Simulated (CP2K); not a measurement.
**PM6 run of C2H8N2Si (SMILES C=C(N)N[SiH3])**

Aim: the vertical electron affinity of C2H8N2Si at PM6, from 2 runs. 

The results are computed with CP2K 2026.2.

1 further run of the same task is left out (set aside as unsound or not needed).

## 1. The molecule

C2H8N2Si: 13 atoms, total charge 0, spin state singlet. As SMILES, `C=C(N)N[SiH3]`. Geometry: a rough force-field guess. This is one conformer, not always the lowest.

Bond lengths: C1–C2 1.332 Å, C2–N3 1.400 Å, C2–N4 1.395 Å, N4–Si5 1.621 Å, C1–H6 1.160 Å, C1–H7 1.066 Å, N3–H8 1.002 Å, N3–H9 1.016 Å, N4–H10 1.052 Å, Si5–H11 1.479 Å, Si5–H12 1.458 Å, Si5–H13 1.472 Å. Some angles: C1–C2–N3 122.1°, C1–C2–N4 118.8°, N3–C2–N4 119.1°, C2–N4–Si5 140.9°, C2–C1–H6 118.2°, C2–C1–H7 127.7°, C2–N3–H8 108.8°, C2–N3–H9 107.7°, C2–N4–H10 103.8°, Si5–N4–H10 111.6°.

## 2. Energy and gradient at PM6

The input, mol.inp:

```
&GLOBAL
   PROJECT_NAME mol
   RUN_TYPE ENERGY_FORCE
   PRINT_LEVEL MEDIUM
&END GLOBAL

&FORCE_EVAL
   METHOD QUICKSTEP
   &DFT
      ! Quickstep
      &QS
         METHOD PM6
         EPS_DEFAULT 1.0E-10
         &SE
            &COULOMB
               CUTOFF [angstrom] 50
               RC_RANGE [angstrom] 0
            &END COULOMB
            &EXCHANGE
               CUTOFF [angstrom] 50
               RC_RANGE [angstrom] 0
            &END EXCHANGE
         &END SE
      &END QS
      ! cluster boundary conditions
      &POISSON
         PERIODIC NONE
         POISSON_SOLVER ANALYTIC
      &END POISSON
      &SCF
         SCF_GUESS ATOMIC
         EPS_SCF 1.0E-07
         MAX_SCF 80
         ADDED_MOS 4
         &DIAGONALIZATION
            ALGORITHM STANDARD
         &END DIAGONALIZATION
         &MIXING
            METHOD DIRECT_P_MIXING
            ALPHA 0.4
         &END MIXING
      &END SCF
      &PRINT
         &MOMENTS
            PERIODIC F
            REFERENCE COM
            MAX_MOMENT 1
         &END MOMENTS
         &MO ON
            ENERGIES T
            OCCUPATION_NUMBERS T
            NDIGITS 6
            &EACH
               QS_SCF 0
            &END EACH
            ADD_LAST NUMERIC
         &END MO
         &HIRSHFELD OFF
         &END HIRSHFELD
      &END PRINT
   &END DFT
   ! atoms, cell and kinds
   &SUBSYS
      ! box in angstrom
      &CELL
         ABC 20.8 21.3 18.4
         PERIODIC NONE
      &END CELL
      &COORD
         C     10.435350    12.307150     9.905850
         C      9.778050    11.181250     9.633250
         N      8.384750    11.146550     9.497650
         N     10.503250    10.000050     9.479550
         Si    12.029050     9.470550     9.342650
         H      9.824950    13.289750     9.994450
         H     11.487950    12.437250    10.011950
         H      8.002650    11.991750     9.877450
         H      8.046950    10.326050     9.992450
         H      9.824150     9.348650     9.010150
         H     12.022750     8.010250     9.577650
         H     12.540250     9.805350     8.018650
         H     12.797350    10.175250    10.381350
      &END COORD
   &END SUBSYS
   ! extra output
   &PRINT
      &FORCES ON
      &END FORCES
   &END PRINT
&END FORCE_EVAL
```

Command:

```sh
$ OMP_NUM_THREADS=1 cp2k.psmp -i mol.inp -o mol.out
```

Output:

```text
CP2K| version string:                                       CP2K version 2026.2
[...]
 GLOBAL| Method name                                                        CP2K
[...]
 GLOBAL| Run type                                                   ENERGY_FORCE
[...]
                             - Atoms:                                         13
[...]
                             - Spherical basis functions:                     33
[...]
 Number of electrons:                                                         30
[...]
     1 P_Mix/Diag. 0.40E+00    0.0     0.80191736       -20.3723941872 -2.04E+01
[...]
    20 DIIS/Diag.  0.11E-06    0.0     0.00000006       -28.8543657337 -2.34E-13
  *** SCF run converged in    20 steps ***
  Core-core repulsion energy [eV]:                           2231.14247647655566
  Core Hamiltonian energy [eV]:                             -1248.60686748498074
  Two-electron integral energy [eV]:                        -3535.40566181504164
  Electronic energy [eV]:                                   -3016.30969839250156
  Total energy [eV]:                                         -785.16722191594602
  Atomic reference energy [eV]:                               786.10633558099380
  Heat of formation [kcal/mol]:                                21.65647730826202
[...]
 SE_DIPOLE| Moment [Debye]          2.07924692       0.68971530      -0.85454804
 SE_DIPOLE| Derivative [a.u.]       0.00000000       0.00000000       0.00000000
 ENERGY| Total FORCE_EVAL ( QS ) energy [hartree]            -28.854365733654838
 FORCES| Atomic forces [hartree/bohr]
 FORCES|   Atom     x               y               z               |f|
 FORCES|      1 -1.91458075E-02  5.81797814E-02  5.22953267E-03   6.14719198E-02
 FORCES|      2  4.30029846E-02  3.61222385E-02  1.36005355E-02   5.77844907E-02
 FORCES|      3 -2.44090028E-02 -1.53635030E-02 -3.56693651E-04   2.88437840E-02
 FORCES|      4 -8.49469135E-02 -1.84785371E-02 -1.75421062E-02   8.86857369E-02
 FORCES|      5  8.00173184E-02 -1.76498126E-02  5.87529155E-03   8.21511180E-02
 FORCES|      6  2.39933550E-02 -2.71111079E-02  3.31470287E-05   3.62035130E-02
 FORCES|      7  2.36586785E-03  1.45516966E-03 -7.06182916E-04   2.86592807E-03
 FORCES|      8 -1.63354839E-02  6.50311388E-03  1.64815417E-03   1.76594149E-02
 FORCES|      9 -1.71663142E-02 -6.38180064E-04 -9.09455365E-05   1.71784134E-02
 FORCES|     10  1.63039128E-03 -1.80416224E-02 -8.57767636E-04   1.81354371E-02
 FORCES|     11  4.56226682E-04  1.83280176E-03 -2.49046111E-03   3.12565219E-03
 FORCES|     12  4.89884257E-03 -3.44825421E-03 -3.29106777E-03   6.83522075E-03
 FORCES|     13  5.63853539E-03 -3.36208789E-03 -1.05143614E-03   6.64847609E-03
[...]
```

It took 0.33 s on 1 thread of Arm Neoverse V1, shared host.

## 3. The doublet anion

The input, calc.inp:

```
&GLOBAL
    PROJECT_NAME calc
    RUN_TYPE ENERGY_FORCE
    PRINT_LEVEL MEDIUM
&END GLOBAL

&FORCE_EVAL
    METHOD Quickstep
    &DFT
        CHARGE -1
        MULTIPLICITY 2
        UKS T
        &QS
            METHOD PM6
            EPS_DEFAULT 1.0E-10
            &SE
                &COULOMB
                    CUTOFF [angstrom] 50
                    RC_RANGE [angstrom] 0
                &END COULOMB
                &EXCHANGE
                    CUTOFF [angstrom] 50
                    RC_RANGE [angstrom] 0
                &END EXCHANGE
            &END SE
        &END QS
        &POISSON
            PERIODIC NONE
            POISSON_SOLVER ANALYTIC
        &END POISSON
        &SCF
            SCF_GUESS ATOMIC
            EPS_SCF 1.0E-07
            MAX_SCF 30
            &OT ON
                MINIMIZER DIIS
                PRECONDITIONER FULL_SINGLE_INVERSE
            &END OT
            &OUTER_SCF
                EPS_SCF 1.0E-07
                MAX_SCF 10
            &END OUTER_SCF
        &END SCF
        &PRINT
            &MOMENTS
                PERIODIC F
                REFERENCE COM
                MAX_MOMENT 1
            &END MOMENTS
            &MO_CUBES
                NLUMO 3
                NHOMO -1
                WRITE_CUBE F
            &END MO_CUBES
            &HIRSHFELD OFF
            &END HIRSHFELD
        &END PRINT
    &END DFT
    &SUBSYS
        &CELL
            ABC [angstrom] 20.8 21.3 18.4
            PERIODIC NONE
        &END CELL
        &COORD
            C     10.435350    12.307150     9.905850
            C      9.778050    11.181250     9.633250
            N      8.384750    11.146550     9.497650
            N     10.503250    10.000050     9.479550
            Si    12.029050     9.470550     9.342650
            H      9.824950    13.289750     9.994450
            H     11.487950    12.437250    10.011950
            H      8.002650    11.991750     9.877450
            H      8.046950    10.326050     9.992450
            H      9.824150     9.348650     9.010150
            H     12.022750     8.010250     9.577650
            H     12.540250     9.805350     8.018650
            H     12.797350    10.175250    10.381350
        &END COORD
    &END SUBSYS
    &PRINT
        &FORCES ON
        &END FORCES
    &END PRINT
&END FORCE_EVAL
```

Command:

```sh
$ OMP_NUM_THREADS=1 cp2k.psmp -i calc.inp -o calc.out
```

Output, shortened:

```text
CP2K| version string:                                       CP2K version 2026.2
[...]
 GLOBAL| Method name                                                        CP2K
[...]
 GLOBAL| Run type                                                   ENERGY_FORCE
[...]
                             - Atoms:                                         13
[...]
                             - Spherical basis functions:                     33
[...]
 Number of electrons:                                                         16
[...]
     1 OT DIIS     0.80E-01    0.0     0.11925421       -22.0816924013 -2.21E+01
[...]
     5 OT DIIS     0.80E-01    0.0     0.00000010       -28.8629383860 -1.18E-11
  *** SCF run converged in     5 steps ***
  Core-core repulsion energy [eV]:                           2231.14247647655566
  Core Hamiltonian energy [eV]:                             -1270.86882299319564
  Two-electron integral energy [eV]:                        -3491.34829826367604
  Electronic energy [eV]:                                   -3016.54297212503343
  Total energy [eV]:                                         -785.40049564847800
  Atomic reference energy [eV]:                               786.10633558099380
  Heat of formation [kcal/mol]:                                16.27705681507208
[...]
 SE_DIPOLE| Moment [Debye]          8.07532216      -3.15501885      -1.62028512
 SE_DIPOLE| Derivative [a.u.]       0.00000000       0.00000000       0.00000000
 *** WARNING in qs_scf_post_se.F:140 :: Printing of MO cube files not ***
 *** implemented for Semi-Empirical method.                           ***
 ENERGY| Total FORCE_EVAL ( QS ) energy [hartree]            -28.862938385978282
[...]
```

Run time: 1.9 s. Hardware: 1 thread of Arm Neoverse V1, shared host.

## 4. What came out

Level: PM6.

```
                                                   quantity          value
                             singlet C2H8N2Si: total energy   -28.85437 Eh
                            singlet C2H8N2Si: dipole moment         2.35 D
                              singlet C2H8N2Si: HOMO energy       -8.94 eV
                              singlet C2H8N2Si: LUMO energy        0.02 eV
                            singlet C2H8N2Si: HOMO–LUMO gap        8.96 eV
singlet C2H8N2Si: heat of formation at this unrelaxed shape  21.7 kcal/mol
                 singlet C2H8N2Si: largest force on an atom     4.560 eV/Å
                                doublet anion: total energy   -28.86294 Eh
   doublet anion: heat of formation at this unrelaxed shape  16.3 kcal/mol
                    doublet anion: largest force on an atom     5.477 eV/Å
          vertical electron affinity (to the doublet anion)       0.233 eV
```

What this shows: At fixed nuclei the extra electron is bound by 0.23 eV (5.4 kcal/mol). The largest force (singlet C2H8N2Si) is 4.56 eV/Å: the shape isn't a stationary point for this species at this level. A minimal valence basis can't be trusted even for the sign of an electron affinity.
